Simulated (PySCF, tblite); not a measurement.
**C₄H₁₀GeOSi: geometry, infrared bands and NMR shifts**

Aim: predict the infrared bands and NMR shifts of C₄H₁₀GeOSi (`C=[C]1[GeH2][CH2][Si@@H]1OC`).

Programs: tblite 0.8.0 and PySCF 2.14.0, with density-fitted response routines of our own. Each step states its level of theory. These are calculated values for one molecule in the gas phase, unless marked as measured. Atoms are numbered from 0 throughout.

### Step 1. Starting geometry

17 atoms, charge 0, multiplicity 1; geometry from: force field or distance geometry start.

Bonds of the start (Å): C0–C1 1.32, C1–Ge2 1.93, Ge2–C3 1.96, C3–Si4 1.87, Si4–O5 1.70, O5–C6 1.41, Si4–C1 1.87, C0–H7 1.09, C0–H8 1.09, Ge2–H9 1.53, Ge2–H10 1.54, C3–H11 1.10, C3–H12 1.10, Si4–H13 1.48, C6–H14 1.12, C6–H15 1.11, C6–H16 1.11.

### Step 2. Optimising the geometry with GFN2-xTB

What the job is given:

```
{"job": {"kind": "relax", "xc": "GFN2-xTB", "basis": "xTB"}, "charge": 0, "multiplicity": 1}
C     -0.545400     1.883100    -1.296300
C     -0.635300     0.734600    -0.661700
Ge    -1.994400    -0.226900     0.315900
C     -1.048500    -1.755400    -0.458500
Si     0.481300    -0.701900    -0.248300
O      1.033100    -0.526400     1.352100
C      2.206100     0.250200     1.279600
H     -1.379300     2.582500    -1.385800
H      0.421700     2.119200    -1.742200
H     -3.439400    -0.027200    -0.161500
H     -1.737500    -0.150500     1.831800
H     -1.082300    -2.664300     0.168100
H     -1.274300    -1.913600    -1.521200
H      1.525500    -0.892700    -1.276600
H      1.920400     1.299400     1.541100
H      2.931000    -0.170400     2.000200
H      2.610300     0.172400     0.253400
```

Run with:

```
$ OMP_NUM_THREADS=1 python probes_run.py task.json out
```

The driver reads the jobs from task.json and runs them one after another.

The program printed:

```text
step      E/eV     max force
  0    -579.71889    2.273
  1    -579.89784    1.385
  2    -580.05122    1.413
  3    -580.14705    1.222
  4    -580.23565    0.736
  5    -580.27383    0.537
  6    -580.31038    0.521
  7    -580.34813    0.543
  8    -580.37866    0.535
  9    -580.40687    0.448
 10    -580.42888    0.345
 11    -580.44721    0.352
 12    -580.46557    0.325
 13    -580.48200    0.306
 14    -580.49180    0.289
 15    -580.49848    0.236
 16    -580.50477    0.190
 17    -580.51339    0.234
 18    -580.52607    0.286
 19    -580.54062    0.335
 20    -580.55484    0.334
 21    -580.56681    0.234
 22    -580.57473    0.187
 23    -580.58099    0.181
 24    -580.58754    0.193
 25    -580.59374    0.187
 26    -580.59898    0.189
 27    -580.60254    0.132
 28    -580.60470    0.088
 29    -580.60625    0.096
 30    -580.60759    0.112
 31    -580.60878    0.083
 32    -580.61000    0.090
 33    -580.61108    0.108
 34    -580.61278    0.106
 35    -580.61436    0.095
 36    -580.61565    0.089
 37    -580.61663    0.075
 38    -580.61763    0.085
 39    -580.61858    0.078
 40    -580.61943    0.093
 41    -580.62015    0.092
 42    -580.62074    0.061
 43    -580.62126    0.050
 44    -580.62170    0.042
 45    -580.62209    0.057
 46    -580.62253    0.059
 47    -580.62311    0.070
 48    -580.62385    0.078
 49    -580.62476    0.076
 50    -580.62588    0.090
 51    -580.62722    0.100
 52    -580.62873    0.111
 53    -580.63015    0.095
 54    -580.63119    0.060
 55    -580.63190    0.071
 56    -580.63256    0.078
 57    -580.63351    0.099
 58    -580.63490    0.091
 59    -580.63679    0.125
 60    -580.63920    0.122
 61    -580.64153    0.101
 62    -580.64310    0.127
 63    -580.64395    0.076
 64    -580.64485    0.073
 65    -580.64593    0.086
 66    -580.64685    0.106
 67    -580.64827    0.101
 68    -580.64981    0.098
 69    -580.65154    0.108
 70    -580.65313    0.091
 71    -580.65481    0.132
 72    -580.65678    0.150
 73    -580.65873    0.164
 74    -580.66089    0.115
 75    -580.66273    0.096
 76    -580.66430    0.098
 77    -580.66580    0.107
 78    -580.66806    0.072
 79    -580.66865    0.063
 80    -580.66909    0.051
 81    -580.66953    0.059
 82    -580.67017    0.056
 83    -580.67067    0.056
 84    -580.67121    0.063
 85    -580.67172    0.049
 86    -580.67214    0.063
 87    -580.67251    0.065
 88    -580.67295    0.064
 89    -580.67351    0.080
 90    -580.67412    0.073
 91    -580.67446    0.045
 92    -580.67465    0.047
 93    -580.67477    0.043
 94    -580.67501    0.030
 95    -580.67517    0.026
 96    -580.67533    0.024
 97    -580.67542    0.020
 98    -580.67551    0.026
 99    -580.67560    0.029
100    -580.67569    0.022
101    -580.67577    0.015
102    -580.67583    0.019
103    -580.67588    0.017
104    -580.67592    0.021
105    -580.67597    0.019
106    -580.67605    0.023
107    -580.67617    0.030
108    -580.67632    0.032
109    -580.67648    0.038
110    -580.67660    0.028
111    -580.67670    0.022
112    -580.67678    0.033
113    -580.67688    0.026
114    -580.67699    0.024
115    -580.67709    0.023
116    -580.67721    0.028
117    -580.67734    0.027
118    -580.67745    0.024
119    -580.67754    0.020
120    -580.67760    0.017
121    -580.67762    0.016
122    -580.67765    0.011
123    -580.67767    0.010
124    -580.67769    0.013
125    -580.67772    0.016
126    -580.67776    0.016
127    -580.67781    0.015
128    -580.67786    0.016
129    -580.67790    0.014
130    -580.67794    0.015
131    -580.67798    0.013
132    -580.67801    0.013
133    -580.67804    0.015
134    -580.67807    0.015
135    -580.67813    0.016
136    -580.67821    0.026
137    -580.67834    0.032
138    -580.67849    0.030
139    -580.67861    0.020
140    -580.67868    0.013
141    -580.67872    0.012
142    -580.67876    0.011
143    -580.67879    0.009
```

Relaxation path: (not every step is listed)

```tsv
step	energy from step 0 (eV)	largest force (eV/Å)
0	0.0000	2.2730
1	-0.1789	1.3847
2	-0.3323	1.4131
3	-0.4282	1.2222
4	-0.5168	0.7356
5	-0.5549	0.5369
6	-0.5915	0.5213
7	-0.6292	0.5435
8	-0.6598	0.5346
21	-0.8479	0.2337
34	-0.8939	0.1064
47	-0.9042	0.0697
60	-0.9203	0.1219
73	-0.9398	0.1640
86	-0.9533	0.0634
99	-0.9567	0.0286
112	-0.9579	0.0333
125	-0.9588	0.0156
138	-0.9596	0.0295
139	-0.9597	0.0198
140	-0.9598	0.0127
141	-0.9598	0.0118
142	-0.9599	0.0109
143	-0.9599	0.0092
```

Distances of close pairs at the start and the end, largest changes first:

```tsv
bond	before (Å)	after (Å)	change (Å)
Ge2–Si4	2.583	2.794	+0.211
Si4–O5	1.702	1.621	-0.081
C1–Ge2	1.931	1.977	+0.046
C1–Si4	1.866	1.904	+0.038
C3–Si4	1.869	1.906	+0.037
Ge2–C3	1.957	1.985	+0.028
C6–H14	1.118	1.092	-0.027
Ge2–H10	1.539	1.514	-0.026
```

The final coordinates are the input of the step that follows.

### Step 3. Infrared spectrum with GFN2-xTB

What the job is given:

```
{"job": {"kind": "ir", "xc": "GFN2-xTB", "basis": "xTB"}, "charge": 0, "multiplicity": 1}
C     -0.633158     2.155961    -0.679758
C     -0.786601     0.849464    -0.536972
Ge    -2.358559    -0.319522    -0.271093
C     -1.035855    -1.739770     0.144566
Si     0.418884    -0.612759    -0.353139
O      1.470515    -0.602670     0.879947
C      2.672988     0.097649     0.950700
H     -1.473634     2.834761    -0.723597
H      0.341803     2.619450    -0.763736
H     -3.195202    -0.558604    -1.507393
H     -3.335846     0.074354     0.815875
H     -1.023091    -2.036786     1.188567
H     -1.114474    -2.640591    -0.454687
H      1.063925    -0.950006    -1.628594
H      2.495919     1.174373     0.915050
H      3.157692    -0.156337     1.893681
H      3.327696    -0.176937     0.120674
```

The program printed:

```text
mode    cm-1     km/mol
  1      27.7      0.09
  2      72.8      1.67
  3      89.4      0.53
  4     137.9      2.38
  5     154.0      6.43
  6     212.9      2.50
  7     235.6      0.59
  8     283.6      5.09
  9     325.2      5.10
 10     389.7     47.23
 11     482.1      0.75
 12     522.9     32.34
 13     546.3     28.91
 14     594.1     17.61
 15     613.1    128.13
 16     644.5     63.63
 17     667.3     64.96
 18     689.6     94.53
 19     697.1    115.73
 20     756.8    311.73
 21     812.5    313.60
 22     832.5    150.68
 23     920.5     25.82
 24     942.3      4.63
 25    1059.9     47.40
 26    1077.8      1.72
 27    1132.9      1.25
 28    1135.9     94.00
 29    1155.2    176.98
 30    1414.7      0.24
 31    1422.4      0.71
 32    1438.4      4.38
 33    1481.3      5.15
 34    1488.4      1.96
 35    1675.4     29.63
 36    1856.7    385.74
 37    1938.1    589.32
 38    2200.4    368.46
 39    2954.1     39.99
 40    2967.1     35.84
 41    2993.8     25.88
 42    3015.3     31.86
 43    3022.1     21.53
 44    3026.8     73.91
 45    3047.7     45.39
```

Which atoms move in the most intense modes:

```tsv
cm⁻¹	km/mol	atoms
613	128.1	H13 31 %, C3 18 %, H10 16 %, H12 13 %
757	311.7	C3 35 %, Si4 30 %
812	313.6	Si4 39 %, O5 14 %, C6 12 %
832	150.7	H9 43 %, H10 42 %
1155	177.0	O5 41 %, C6 25 %, H15 20 %
1857	385.7	H10 61 %, H9 38 %
1938	589.3	H9 61 %, H10 38 %
2200	368.5	H13 97 %
```

### Step 4. Shielding tensors: PBE0/pcSseg-1

The job, as its differences from that of step 3:

```diff
@@ -1,2 +1,2 @@
-{"job": {"kind": "ir", "xc": "GFN2-xTB", "basis": "xTB"}, "charge": 0, "multiplicity": 1}
+{"job": {"kind": "nmr", "xc": "PBE0", "basis": "pcSseg-1"}, "charge": 0, "multiplicity": 1}
 C     -0.633158     2.155961    -0.679758
```

With the program's defaults for keys left out, this is: GIAO PBE0/pcSseg-1 NMR shielding, non-relativistic, gas phase.

The program printed:

```text
coarse grid: 64448 points
cycle   1  E = -2599.0856127862  dE =  1.230e-01  |g| = 1.121e+00  |ddm| = 3.873e+00
cycle   2  E = -2598.9118018835  dE =  1.738e-01  |g| = 1.425e+00  |ddm| = 1.846e+00
cycle   3  E = -2599.2300478792  dE = -3.182e-01  |g| = 2.139e-01  |ddm| = 1.368e+00
cycle   4  E = -2599.2376429723  dE = -7.595e-03  |g| = 7.250e-02  |ddm| = 2.012e-01
cycle   5  E = -2599.2384019861  dE = -7.590e-04  |g| = 1.108e-02  |ddm| = 5.894e-02
cycle   6  E = -2599.2384331345  dE = -3.115e-05  |g| = 3.410e-03  |ddm| = 1.572e-02
cycle   7  E = -2599.2384356362  dE = -2.502e-06  |g| = 1.428e-03  |ddm| = 3.613e-03
final grid: 134728 points
cycle   8  E = -2599.2384452894  dE =  1.092e-06  |g| = 2.577e-03  |ddm| = 3.803e-03
cycle   9  E = -2599.2384411250  dE =  4.164e-06  |g| = 4.778e-03  |ddm| = 5.834e-03
cycle  10  E = -2599.2384469709  dE = -5.846e-06  |g| = 1.754e-04  |ddm| = 3.844e-03
cycle  11  E = -2599.2384469783  dE = -7.375e-09  |g| = 2.353e-05  |ddm| = 1.910e-04
cycle  12  E = -2599.2384469784  dE = -9.732e-11  |g| = 4.428e-06  |ddm| = 2.845e-05
converged SCF energy = -2599.2384469784

GIAO shielding tensors (ppm)
atom      isotropic    diamagn.    paramagn.     s11        s22        s33       span
  0 C       36.304     252.422    -216.118    -77.965     32.464    154.412    232.378
  1 C       14.262     268.291    -254.029    -68.432    -13.214    124.430    192.862
  2 Ge    1506.545    2756.417   -1249.872   1419.966   1481.456   1618.214    198.248
  3 C      187.004     258.056     -71.052    169.020    189.427    202.564     33.544
  4 Si     358.325     881.331    -523.006    314.143    354.236    406.598     92.455
  5 O      309.419     397.886     -88.468    260.776    322.595    344.885     84.109
  6 C      133.641     242.392    -108.752    107.037    108.684    185.201     78.164
  7 H       25.112      29.762      -4.650     21.866     23.595     29.875      8.009
  8 H       24.823      31.677      -6.853     21.457     23.674     29.340      7.883
  9 H       27.104      29.411      -2.306     21.322     21.631     38.360     17.039
 10 H       26.984      29.403      -2.420     21.026     21.389     38.537     17.511
 11 H       30.926      31.944      -1.017     26.401     28.102     38.276     11.875
 12 H       31.112      30.755       0.357     25.976     28.184     39.178     13.202
 13 H       26.195      30.336      -4.141     23.416     24.427     30.742      7.325
 14 H       27.803      29.838      -2.035     22.843     26.370     34.197     11.354
 15 H       27.665      27.384       0.281     23.236     25.356     34.403     11.167
 16 H       27.930      28.045      -0.115     23.980     25.439     34.372     10.392
```

Run time: 32 s. Hardware: 1 thread of Arm Neoverse V2, shared host; peak memory 1 GiB.

The references, computed at this level on geometries of the same kind, shield at (ppm): ¹H TMS 31.72, ¹³C TMS 186.9, ²⁹Si TMS 349.2, ¹⁷O H2O 336.1, ⁷³Ge GeMe4 1331. Their shielding less the atom's gives the shift. The references are single molecules in the gas phase, so shifts against H2O, NH3, PH3, H3PO4 or CFCl3 are not on the usual liquid scales and can be off by tens of ppm. Atoms listed in one row are averaged.

```tsv
atoms	environment	σ (ppm)	δ (ppm)
C1	fully substituted alkene carbon	14.3	172.7
C0	terminal =CH2 carbon	36.3	150.6
C6	methyl carbon bonded to O	133.6	53.3
C3	sp3 CH2 bonded to Ge and Si	187.0	-0.1
H8	hydrogen on a terminal =CH2 carbon	24.82	6.89
H7	hydrogen on a terminal =CH2 carbon	25.11	6.61
H13	hydrogen on a silicon bonded to 2 C, O, in a 4-membered ring	26.20	5.52
H10	hydrogen on a germanium bonded to 2 C, in a 4-membered ring	26.98	4.73
H9	hydrogen on a germanium bonded to 2 C, in a 4-membered ring	27.10	4.61
H14, H15, H16	hydrogen on a methyl carbon bonded to O	27.80	3.92
H11	hydrogen on an sp3 CH2 bonded to Ge and Si	30.93	0.79
H12	hydrogen on an sp3 CH2 bonded to Ge and Si	31.11	0.60
Ge2	germanium bonded to 2 C, 2 H, in a 4-membered ring	1507	-176
Si4	silicon bonded to 2 C, O, H, in a 4-membered ring	358.3	-9.2
O5	oxygen bonded to C, Si	309.4	26.7
```

Charges from the same density, by scheme (e):

```tsv
atoms	Mulliken	IAO	Hirshfeld	ESP fit
C0	-0.05	-0.26	-0.09	-0.35
C1	-0.81	-0.52	-0.18	-0.34
Ge2	0.46	0.61	0.33	0.56
C3	-0.77	-0.81	-0.25	-0.82
Si4	1.09	1.12	0.40	0.82
O5	-0.62	-0.62	-0.22	-0.37
C6	-0.01	-0.20	-0.03	-0.19
```

Mayer bond orders: C0–C1 1.98, C1–Ge2 0.88, Ge2–C3 0.97, C3–Si4 0.87, Si4–O5 1.03, O5–C6 0.90, Si4–C1 0.79.

Ring of atoms C1, Ge2, C3, Si4: NICS(0) 0.5, NICS(1) -1.7, NICS(1)zz 2.5 ppm (means of both faces).

### Step 5. Results

| quantity | value |
| --- | --- |
| strongest single infrared mode (GFN2-xTB) | 1938 cm⁻¹, 589 km/mol |
| zero-point energy (GFN2-xTB) | 76.0 kcal/mol |
| ¹³C shifts against TMS (PBE0/pcSseg-1) | 172.7, 150.6, 53.3, -0.1 ppm |
| ¹H shifts against TMS (PBE0/pcSseg-1, means over atoms taken as alike) | 6.89, 6.61, 5.52, 4.73, 4.61, 3.92, 0.79, 0.60 ppm |
| ⁷³Ge shifts against GeMe4 (PBE0/pcSseg-1) | -176 ppm |
| ²⁹Si shifts against TMS (PBE0/pcSseg-1) | -9.2 ppm |
| ¹⁷O shifts against H2O (PBE0/pcSseg-1) | 26.7 ppm |

What this shows: The optimisation took 143 steps and gained 0.960 eV; among the close pairs (by a distance rule), Ge2–Si4 changed most, from 2.583 to 2.794 Å. All 45 modes are real, so the xTB geometry is a minimum. The strongest single mode, at 1938 cm⁻¹, moves mainly H9 and H10. GFN2-xTB is a fitted tight-binding method: band positions and strengths are rough. Its intensities can rank the bands wrongly. At PBE0/pcSseg-1: Shielding is most anisotropic at C0 (span 232 ppm, paramagnetic term -216 ppm). Spin-orbit coupling is left out, which matters for shieldings and couplings at and beside the heavy atoms.
